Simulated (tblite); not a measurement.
# GFN2-xTB run of BH3O3 (B(OH)3)

We compute a structure relaxation of BH3O3 (B(OH)3). 

The calculation is run with tblite 0.8.0.

7 further runs of the same task are left out: 7 set aside as unsound or not needed.

**1. The structure to begin with**

BH3O3: 7 atoms, total charge 0, spin state singlet. SMILES: `OB(O)O`. Geometry: relaxed at GFN2-xTB. This is a higher conformer, about 20 kJ/mol above the lowest found by a separate search. The run starts from this shape.

Bond lengths: B1–O2 1.350 Å, B1–O4 1.372 Å, B1–O6 1.357 Å, O2–H3 0.957 Å, O4–H5 0.955 Å, O6–H7 0.956 Å. Angles: O2–B1–O4 118.3°, O2–B1–O6 117.6°, O4–B1–O6 124.1°, B1–O2–H3 113.2°, B1–O4–H5 117.5°, B1–O6–H7 116.7°.

**2. A structure relaxation at GFN2-xTB**

File geom.xyz:

```xyz
7
start geometry
B      0.179410    -0.132540    -0.077360
O      1.490810    -0.199570    -0.389610
H      1.952260     0.628070    -0.259260
O     -0.320640     1.062710     0.374830
H     -1.250820     1.097850     0.589780
O     -0.562320    -1.258630    -0.232330
H     -1.488690    -1.197890    -0.006060
```

File xtb_job.py:

```python
import json
import numpy as np
from tblite.interface import Calculator
from tblite.interface import symbols_to_numbers
from scipy.optimize import minimize

symbols = list(map(str, np.loadtxt("geom.xyz", skiprows=2, usecols=0, dtype=str, ndmin=1)))
numbers = np.array(symbols_to_numbers(symbols))
positions = np.loadtxt("geom.xyz", skiprows=2, usecols=(1, 2, 3), ndmin=2) / 0.52917721

xtb = Calculator("GFN2-xTB", numbers, positions, charge=0, uhf=0)
xtb.set("verbosity", 0)
xtb.set("accuracy", 0.01)
last, frames, energies, grads = [None], [], [], []

def fun(x):
    xtb.update(x.reshape(-1, 3))
    last[0] = xtb.singlepoint(last[0])
    return float(last[0].get('energy')), last[0].get('gradient').ravel()

def show(x):
    e, g = fun(x)
    frames.append(x.reshape(-1, 3).tolist())
    energies.append(e)
    grads.append(g.reshape(-1, 3).tolist())
    print(f"{len(energies) - 1:4d} {e:16.9f} {np.abs(g).max():12.3e} {np.linalg.norm(g):12.3e}")

print("step      energy/Eh       max grad     grad norm")
show(positions.ravel())
opt = minimize(fun, positions.ravel(), jac=True, method="BFGS", callback=show, options={"gtol": 3e-05, "maxiter": 500})
print("converged:", opt.success, "-", opt.message)
fun(opt.x)
result = last[0]
final = opt.x.reshape(-1, 3)
print("final geometry (angstrom)")
for s, p in zip(symbols, final * 0.529177210903):
    print(f"{s:<2} {p[0]:12.6f} {p[1]:12.6f} {p[2]:12.6f}")
print(f"Energy: {result.get('energy') * 2625.4996:.8f} kJ/mol")
eps = np.atleast_2d(result.get("orbital-energies")) * 27.211386
occ = np.atleast_2d(result.get("orbital-occupations"))
filled = occ.sum(axis=0) if eps.shape[0] == 1 else occ[0]
homo = np.nonzero(filled > 0.5)[0].max()
print("  MO   occupation   energy/eV")
for i in range(max(0, homo - 4), min(eps.shape[1], homo + 5)):
    print(f"{i + 1:4d} {filled[i]:10.4f} {eps[0, i]:12.4f}")
mu = result.get("dipole") * 2.541746
print(f"dipole: {np.linalg.norm(mu):.4f} D, components " + " ".join(f"{c:.4f}" for c in mu))
q = result.get("charges")
print("Charges:", " ".join(f"{s}{i + 1}={c:+.4f}" for i, (s, c) in enumerate(zip(symbols, q))))
out = {k: np.asarray(result.get(k)).tolist() for k in ("energy", "gradient", "charges", "dipole", "orbital-energies", "orbital-occupations")}
out.update(symbols=symbols, positions=(positions * 0.529177210903).tolist(), final=final.tolist(), frames=frames, step_energies=energies, grads=grads, success=bool(opt.success))
json.dump(out, open("results.json", "w"))
```

Run with:

```bash
python xtb_job.py
```

Standard output:

```text
step      energy/Eh       max grad     grad norm
   0    -15.082630684    1.767e-04    3.267e-04
   1    -15.082630743    5.584e-05    1.134e-04
   2    -15.082630758    4.846e-05    1.132e-04
   3    -15.082630785    4.900e-05    1.152e-04
   4    -15.082630833    6.295e-05    1.178e-04
   5    -15.082630899    6.463e-05    1.219e-04
   6    -15.082630919    4.198e-05    1.058e-04
   7    -15.082630932    2.931e-05    8.264e-05
converged: True - Optimization terminated successfully.
final geometry (angstrom)
B      0.179368    -0.132154    -0.077405
O      1.490649    -0.199540    -0.390048
H      1.952569     0.627790    -0.258750
O     -0.320575     1.063457     0.374043
H     -1.250673     1.097532     0.590401
O     -0.562278    -1.258338    -0.231803
H     -1.489049    -1.198748    -0.006448
Energy: -39599.44147830 kJ/mol
  MO   occupation   energy/eV
   8     2.0000     -14.2928
   9     2.0000     -13.2054
  10     2.0000     -12.6010
  11     2.0000     -12.5739
  12     2.0000     -12.3543
  13     0.0000      -3.2501
  14     0.0000       1.2946
  15     0.0000       3.5938
  16     0.0000       4.8536
dipole: 3.2464 D, components -2.5707 1.6804 1.0521
Charges: B1=+0.5509 O2=-0.4674 H3=+0.3199 O4=-0.5193 H5=+0.2980 O6=-0.4856 H7=+0.3036
```

It took 1 s on 1 thread of Intel Xeon at 2.70GHz, shared host.

Step by step:

```csv
step,energy from the first frame kept (eV),largest force (eV/Å)
0,0.0000,0.0102
1,0.0000,0.0035
2,0.0000,0.0032
3,0.0000,0.0030
4,0.0000,0.0034
5,0.0000,0.0034
6,0.0000,0.0029
7,0.0000,0.0022
```

After the run. Bond lengths: B1–O2 1.350 Å, B1–O4 1.372 Å, B1–O6 1.357 Å, O2–H3 0.957 Å, O4–H5 0.956 Å, O6–H7 0.956 Å. Angles: O2–B1–O4 118.3°, O2–B1–O6 117.6°, O4–B1–O6 124.1°, B1–O2–H3 113.2°, B1–O4–H5 117.4°, B1–O6–H7 116.8°.

**3. Results**

Level: GFN2-xTB.

| quantity | value |
| --- | --- |
| total energy at the end | -15.08263 Eh |
| dipole moment | 3.25 D |
| HOMO energy | -12.35 eV |
| LUMO energy | -3.25 eV |
| HOMO–LUMO gap | 9.10 eV |

In words: At the final geometry: Bond lengths: B1–O2 1.350 Å, B1–O4 1.372 Å, B1–O6 1.357 Å, O2–H3 0.957 Å, O4–H5 0.956 Å, O6–H7 0.956 Å. Angles: O2–B1–O4 118.3°, O2–B1–O6 117.6°, O4–B1–O6 124.1°, B1–O2–H3 113.2°, B1–O4–H5 117.4°, B1–O6–H7 116.8°. The optimisation took 7 steps and changed the energy by -0.000 eV. Mulliken charges run from -0.52 on O4 to +0.55 on B1.
